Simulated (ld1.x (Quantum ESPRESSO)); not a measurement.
# Iridium: generating and testing a PAW potential

Aim: build the potential from the settings below, then test how well it stands in for the atom: other configurations, scattering, ghost states and the plane-wave cutoff that it needs.

Method: ld1.x (Quantum ESPRESSO) 7.5, LDA (PW92), scalar-relativistic.

## (1) Settings

Typed settings, in words:

```json
{"element": "iridium (Ir, Z = 77)", "type": "PAW", "frozen core": "[Kr] 4d10 4f14", "valence charge": "17", "reference configuration": "5s2 5p6 5d7 6s2 6p0", "partial waves": "5s (bound): rcut 1.25, rcutus 1.50 bohr; 6s (bound): rcut 1.25, rcutus 1.50 bohr; 5p (bound): rcut 2.00, rcutus 2.15 bohr; 6p (bound, empty): rcut 2.00, rcutus 2.15 bohr; 5d (bound): rcut 2.00, rcutus 2.75 bohr; 5d channel at 0.75 Ry: rcut 2.00, rcutus 2.75 bohr", "local potential": "all-electron potential smoothed inside 2.45 bohr (lloc = -1)", "core correction": "Bessel-smoothed model core inside 0.80 bohr", "augmentation charge": "BG, radius 0.95 bohr"}
```

The outer shells as boxes (Hund's rule for the drawing; the calculation is spin-unpolarised):

```
[Kr] core
4d [↑↓][↑↓][↑↓][↑↓][↑↓]
4f [↑↓][↑↓][↑↓][↑↓][↑↓][↑↓][↑↓]
5s [↑↓]
5p [↑↓][↑↓][↑↓]
5d [↑↓][↑↓][↑ ][↑ ][↑ ]
6s [↑↓]
6p [  ][  ][  ]
```

The nodes and maxima of the atom's own shells, from an earlier all-electron run, set the scale for the radii.

All-electron outer shells of the reference configuration (LDA (PW92), scalar-relativistic, ld1.x):

```json
{"shell": "4d", "level (eV)": "-290.87", "outermost node (bohr)": "0.21", "outermost maximum (bohr)": "0.42"}
{"shell": "5s", "level (eV)": "-98.30", "outermost node (bohr)": "0.50", "outermost maximum (bohr)": "0.89"}
{"shell": "4f", "level (eV)": "-62.54", "outermost node (bohr)": "–", "outermost maximum (bohr)": "0.39"}
{"shell": "5p", "level (eV)": "-54.92", "outermost node (bohr)": "0.54", "outermost maximum (bohr)": "1.01"}
{"shell": "5d", "level (eV)": "-7.36", "outermost node (bohr)": "0.59", "outermost maximum (bohr)": "1.31"}
{"shell": "6s", "level (eV)": "-6.58", "outermost node (bohr)": "1.17", "outermost maximum (bohr)": "2.38"}
{"shell": "6p", "level (eV)": "-1.35", "outermost node (bohr)": "1.39", "outermost maximum (bohr)": "3.43"}
```

## (2) Generation

Ir.in reads:

```
 &input
   title='Ir', zed=77., rel=1, dft='PW', iswitch=3,
   config='[Xe] 4f14 5d7 6s2 6p0',
   nld=3, rlderiv=3.00, eminld=-9.0, emaxld=5.0, deld=0.04
 /
 &inputp
   pseudotype=3, lpaw=.true., tm=.true., lloc=-1, rcloc=2.45,
   nlcc=.true., new_core_ps=.true., rcore=0.80,
   which_augfun='BG', rmatch_augfun=0.95,
   file_pseudopw='Ir.UPF', file_wfcaegen='ae.wfc', file_wfcncgen='nc.wfc', file_beta='beta', file_chi='chi', file_wfcusgen='us.wfc'
 /
6
5S  1  0   2.00   0.00  1.25  1.50  0.0
6S  2  0   2.00   0.00  1.25  1.50  0.0
5P  2  1   6.00   0.00  2.00  2.15  0.0
6P  3  1   0.00   0.00  2.00  2.15  0.0
5D  3  2   7.00   0.00  2.00  2.75  0.0
5D  3  2   0.00   0.75  2.00  2.75  0.0
 &test
   configts(1)='5s2 5p6 5d7 6s2 6p0'
 /
```

The run is started by

```console
$ ld1.x < Ir.in > Ir.out
```

The output, Ir.out (without the banner and most projector matrices):

```text
     Program LD1 v.7.5
     --------------------------- All-electron run ----------------------------

     Ir
     scalar relativistic calculation

     atomic number is 77.00
     dft =PW   lsd =0 sic =0 latt =0  beta=0.20 tr2=1.0E-14
     Exchange-correlation= PW
                           (   1   4   0   0   0   0   0)
     mesh =1277 r(mesh) = 100.10249 a.u. xmin = -7.00 dx = 0.01250
     1 Ry =  13.60569312 eV, c = 137.03599908

     n l     nl                  e(Ry)          e(Ha)          e(eV)
     1 0     1S 1( 2.00)     -5591.5124     -2795.7562    -76076.4021
     2 0     2S 1( 2.00)      -978.2355      -489.1177    -13309.5718
     2 1     2P 1( 6.00)      -850.1016      -425.0508    -11566.2216
     3 0     3S 1( 2.00)      -228.7718      -114.3859     -3112.5995
     3 1     3P 1( 6.00)      -191.3141       -95.6570     -2602.9609
     4 0     4S 1( 2.00)       -48.7543       -24.3771      -663.3359
     4 1     4P 1( 6.00)       -36.4659       -18.2330      -496.1443
     3 2     3D 1(10.00)      -150.0329       -75.0164     -2041.3010
     5 0     5S 1( 2.00)        -7.2248        -3.6124       -98.2977
     5 1     5P 1( 6.00)        -4.0369        -2.0184       -54.9245
     4 2     4D 1(10.00)       -21.3783       -10.6892      -290.8667
     4 3     4F 1(14.00)        -4.5965        -2.2983       -62.5389
     5 2     5D 1( 7.00)        -0.5406        -0.2703        -7.3556
     6 0     6S 1( 2.00)        -0.4839        -0.2420        -6.5842
     6 1     6P 1( 0.00)        -0.0989        -0.0495        -1.3462

     final scf error:  6.0E-15 reached in  28 iterations

     Etot =  -35634.989436 Ry,  -17817.494718 Ha, -484838.730706 eV

     Ekin =   39618.091542 Ry,   19809.045771 Ha,  539031.595643 eV
     Encl =  -88452.404794 Ry,  -44226.202397 Ha,-1203456.275621 eV
     Eh   =   13871.341209 Ry,    6935.670605 Ha,  188729.211698 eV
     Exc  =    -672.017393 Ry,    -336.008697 Ha,   -9143.262425 eV

     normalization and overlap integrals

     s(1S/1S) =  1.000000  <r> =   0.0174  <r2> =    0.0004  r(max) =   0.0108
     s(2S/2S) =  1.000000  <r> =   0.0736  <r2> =    0.0064  r(max) =   0.0620
     s(2P/2P) =  1.000000  <r> =   0.0663  <r2> =    0.0054  r(max) =   0.0514
     s(3S/3S) =  1.000000  <r> =   0.1906  <r2> =    0.0415  r(max) =   0.1749
     s(3P/3P) =  1.000000  <r> =   0.1914  <r2> =    0.0425  r(max) =   0.1749
     s(4S/4S) =  1.000000  <r> =   0.4236  <r2> =    0.2025  r(max) =   0.3990
     s(4P/4P) =  1.000000  <r> =   0.4508  <r2> =    0.2311  r(max) =   0.4195
     s(3D/3D) =  1.000000  <r> =   0.1733  <r2> =    0.0352  r(max) =   0.1414
     s(5S/5S) =  1.000000  <r> =   0.9766  <r2> =    1.0710  r(max) =   0.8880
     s(5P/5P) =  1.000000  <r> =   1.1329  <r2> =    1.4540  r(max) =   1.0062
     s(4D/4D) =  1.000000  <r> =   0.4787  <r2> =    0.2651  r(max) =   0.4247
     s(4F/4F) =  1.000000  <r> =   0.5352  <r2> =    0.3510  r(max) =   0.3940
     s(5D/5D) =  1.000000  <r> =   1.7208  <r2> =    3.5710  r(max) =   1.3083
     s(6S/6S) =  1.000000  <r> =   2.8821  <r2> =    9.5138  r(max) =   2.3838
     s(6P/6P) =  1.000000  <r> =   4.4705  <r2> =   23.6944  r(max) =   3.4253

     ------------------------ End of All-electron run ------------------------

     --------------------- Generating PAW atomic setup --------------------

      Generating local potential from pseudized AE potential:
      Matching radius rcloc =   2.4500

      Local pseudo, rcloc= 2.475 Estimated cut-off energy=     4.09 Ry

      Computing core charge for nlcc:

       r > 0.80 : true rho core
      Core charge pseudized with two Bessel functions
      Integrated core pseudo-charge :  28.55
      Wfc-us  5S rcutus= 1.501  Estimated cut-off energy=    24.37 Ry
      Wfc-us  6S rcutus= 1.501  Estimated cut-off energy=    48.40 Ry
      Wfc-us  5P rcutus= 2.130  Estimated cut-off energy=    19.52 Ry
      Wfc-us  6P rcutus= 2.130  Estimated cut-off energy=    36.47 Ry
      Wfc-us  5D rcutus= 2.735  Estimated cut-off energy=    15.94 Ry
      Wfc-us  5D rcutus= 2.735  Estimated cut-off energy=    28.79 Ry

     Required augmentation: BG   radius:    0.950000
     Message from routine us2paw:
     WARNING: using Bloechl style augmentation functions is not a good idea, as analytical overlap are not implemented in pwscf: use BESSEL or GAUSS instead.
     Message from routine us2paw:
     WARNING: using Bloechl style augmentation functions is not a good idea, as analytical overlap are not implemented in pwscf: use BESSEL or GAUSS instead.
     Message from routine us2paw:
     WARNING: using Bloechl style augmentation functions is not a good idea, as analytical overlap are not implemented in pwscf: use BESSEL or GAUSS instead.
     Message from routine us2paw:
     WARNING: using Bloechl style augmentation functions is not a good idea, as analytical overlap are not implemented in pwscf: use BESSEL or GAUSS instead.
     [... 1 repeated line left out ...]
     WARNING: using Bloechl style augmentation functions is not a good idea, as analytical overlap are not implemented in pwscf: use BESSEL or GAUSS instead.
     [... 1 repeated line left out ...]
     WARNING: using Bloechl style augmentation functions is not a good idea, as analytical overlap are not implemented in pwscf: use BESSEL or GAUSS instead.
     [... 1 repeated line left out ...]
     WARNING: using Bloechl style augmentation functions is not a good idea, as analytical overlap are not implemented in pwscf: use BESSEL or GAUSS instead.
     [... 1 repeated line left out ...]
     WARNING: using Bloechl style augmentation functions is not a good idea, as analytical overlap are not implemented in pwscf: use BESSEL or GAUSS instead.
     [... 1 repeated line left out ...]
     WARNING: using Bloechl style augmentation functions is not a good idea, as analytical overlap are not implemented in pwscf: use BESSEL or GAUSS instead.
     [... 1 repeated line left out ...]
     WARNING: using Bloechl style augmentation functions is not a good idea, as analytical overlap are not implemented in pwscf: use BESSEL or GAUSS instead.
     [... 1 repeated line left out ...]
     WARNING: using Bloechl style augmentation functions is not a good idea, as analytical overlap are not implemented in pwscf: use BESSEL or GAUSS instead.
     [... 1 repeated line left out ...]
     WARNING: using Bloechl style augmentation functions is not a good idea, as analytical overlap are not implemented in pwscf: use BESSEL or GAUSS instead.
     [... 1 repeated line left out ...]
     WARNING: using Bloechl style augmentation functions is not a good idea, as analytical overlap are not implemented in pwscf: use BESSEL or GAUSS instead.
     [... 1 repeated line left out ...]
     WARNING: using Bloechl style augmentation functions is not a good idea, as analytical overlap are not implemented in pwscf: use BESSEL or GAUSS instead.
     [... 1 repeated line left out ...]
     WARNING: using Bloechl style augmentation functions is not a good idea, as analytical overlap are not implemented in pwscf: use BESSEL or GAUSS instead.
     [... 1 repeated line left out ...]
     WARNING: using Bloechl style augmentation functions is not a good idea, as analytical overlap are not implemented in pwscf: use BESSEL or GAUSS instead.
     [... 1 repeated line left out ...]
     WARNING: using Bloechl style augmentation functions is not a good idea, as analytical overlap are not implemented in pwscf: use BESSEL or GAUSS instead.
     [... 1 repeated line left out ...]
     WARNING: using Bloechl style augmentation functions is not a good idea, as analytical overlap are not implemented in pwscf: use BESSEL or GAUSS instead.
     [... 1 repeated line left out ...]
     WARNING: using Bloechl style augmentation functions is not a good idea, as analytical overlap are not implemented in pwscf: use BESSEL or GAUSS instead.
     [... 1 repeated line left out ...]
     WARNING: using Bloechl style augmentation functions is not a good idea, as analytical overlap are not implemented in pwscf: use BESSEL or GAUSS instead.
     [... 1 repeated line left out ...]
     WARNING: using Bloechl style augmentation functions is not a good idea, as analytical overlap are not implemented in pwscf: use BESSEL or GAUSS instead.
     [... 1 repeated line left out ...]
     WARNING: using Bloechl style augmentation functions is not a good idea, as analytical overlap are not implemented in pwscf: use BESSEL or GAUSS instead.
     [... 1 repeated line left out ...]
     WARNING: using Bloechl style augmentation functions is not a good idea, as analytical overlap are not implemented in pwscf: use BESSEL or GAUSS instead.
     [... 1 repeated line left out ...]
     WARNING: using Bloechl style augmentation functions is not a good idea, as analytical overlap are not implemented in pwscf: use BESSEL or GAUSS instead.
     [... 1 repeated line left out ...]
     WARNING: using Bloechl style augmentation functions is not a good idea, as analytical overlap are not implemented in pwscf: use BESSEL or GAUSS instead.
     Gaussians generated with zeta:    33.518006

     Estimated PAW energy = -852.998253 Ryd

     The PAW screened D coefficients
    -2.49091    -0.22180     0.00000     0.00000     0.00000     0.00000
    -0.22180    -0.28946     0.00000     0.00000     0.00000     0.00000
     0.00000     0.00000    -3.67333    -0.39364     0.00000     0.00000
     0.00000     0.00000    -0.39364    -1.04471     0.00000     0.00000
     0.00000     0.00000     0.00000     0.00000    -0.79576    -0.55924
     0.00000     0.00000     0.00000     0.00000    -0.55924    -3.01559

     The PAW descreened D coefficients (US)
   -18.81806    -7.54831     0.00000     0.00000     0.00000     0.00000
    -7.54831    -3.46816     0.00000     0.00000     0.00000     0.00000
     0.00000     0.00000    12.23439    -6.53388     0.00000     0.00000
     0.00000     0.00000    -6.53388    -8.84538     0.00000     0.00000
     0.00000     0.00000     0.00000     0.00000    15.91342    -4.22429
     0.00000     0.00000     0.00000     0.00000    -4.22429   -27.25946

     ------------------- End of pseudopotential generation -------------------

     [... the all-electron block is printed once more ...]


     Computing logarithmic derivative in   3.00406
     Computing logarithmic derivative in   3.00406
     Computing the partial wave expansion
     R is outside the sphere for l=    0 j= 0.00
     R is outside the sphere for l=    0 j= 0.00
     R is outside the sphere for l=    1 j= 0.00
     R is outside the sphere for l=    1 j= 0.00
     R is outside the sphere for l=    2 j= 0.00
     R is outside the sphere for l=    2 j= 0.00

     ---------------------- Testing the pseudopotential ----------------------

     Ir
     scalar relativistic calculation

     atomic number is 77.00   valence charge is 17.00
     dft = SLA  PW   NOGX NOGC   lsd =0 sic =0 latt =0  beta=0.20 tr2=1.0E-14
     mesh =1277 r(mesh) = 100.10249 xmin = -7.00 dx = 0.01250

     n l     nl             e AE (Ry)        e PS (Ry)    De AE-PS (Ry)
     1 0     5S   1( 2.00)       -7.22475       -7.22473       -0.00002
     2 1     5P   1( 6.00)       -4.03688       -4.03699        0.00011
     3 2     5D   1( 7.00)       -0.54062       -0.54072        0.00009
     2 0     6S   1( 2.00)       -0.48393       -0.48391       -0.00002
     3 1     6P   1( 0.00)       -0.09895       -0.09890       -0.00004

     eps = 5.1E-15  iter = 14

     Etot =  -35634.989436 Ry,  -17817.494718 Ha, -484838.730706 eV
     Etotps =  -852.998255 Ry,    -426.499128 Ha,  -11605.632493 eV

     Ekin =     370.516825 Ry,     185.258413 Ha,    5041.138219 eV
     Encl =    -725.128894 Ry,    -362.564447 Ha,   -9865.881212 eV
     Ehrt =     173.630837 Ry,      86.815419 Ha,    2362.367888 eV
     Ecxc =    -672.017023 Ry,    -336.008511 Ha,   -9143.257388 eV
     (Ecc =    -113.888601 Ry,     -56.944301 Ha,   -1549.533358 eV)

     ---------------------- End of pseudopotential test ----------------------
```

It took 1.9 s on 1 thread of Neoverse-N1, shared host. (Generation and the later configuration tests together.)

All-electron and pseudo partial waves u(r) = r·R(r), from the program's wave files:

```
r (bohr)    5s AE   5s PS    6p AE    6p PS
   0.138   0.4597  0.4752   0.0835   0.0450
   0.275  -0.4890  0.8933  -0.0811   0.1667
   0.413  -0.4795  1.2156  -0.1005   0.3337
   0.550   0.3020  1.4104   0.0254   0.4994
   0.688   0.9261  1.4738   0.1425   0.6230
   0.825   1.1881  1.4188   0.1972   0.6720
   0.963   1.1871  1.2745   0.1934   0.6364
   1.100   1.0499  1.0809   0.1498   0.5269
   1.238   0.8638  0.8727   0.0835   0.3679
   1.375   0.6804  0.6815   0.0086   0.1941
   1.513   0.5191  0.5191  -0.0679   0.0321
   1.650   0.3885  0.3885  -0.1400  -0.0983
   1.788   0.2856  0.2856  -0.2062  -0.1950
   1.925   0.2081  0.2081  -0.2645  -0.2633
   2.062   0.1504  0.1504  -0.3152  -0.3152
   2.200   0.1077  0.1077  -0.3588  -0.3588
   2.338   0.0767  0.0767  -0.3954  -0.3954
   2.475   0.0545  0.0545  -0.4254  -0.4254
   2.613   0.0386  0.0386  -0.4498  -0.4498
   2.750   0.0272  0.0272  -0.4690  -0.4690
   2.888   0.0192  0.0192  -0.4838  -0.4838
   3.025   0.0135  0.0135  -0.4944  -0.4944
   3.162   0.0095  0.0095  -0.5015  -0.5015
   3.300   0.0066  0.0066  -0.5056  -0.5056
   3.438   0.0046  0.0046  -0.5069  -0.5069
   3.575   0.0032  0.0032  -0.5059  -0.5059
```

(Continued in part 2 of 2.)
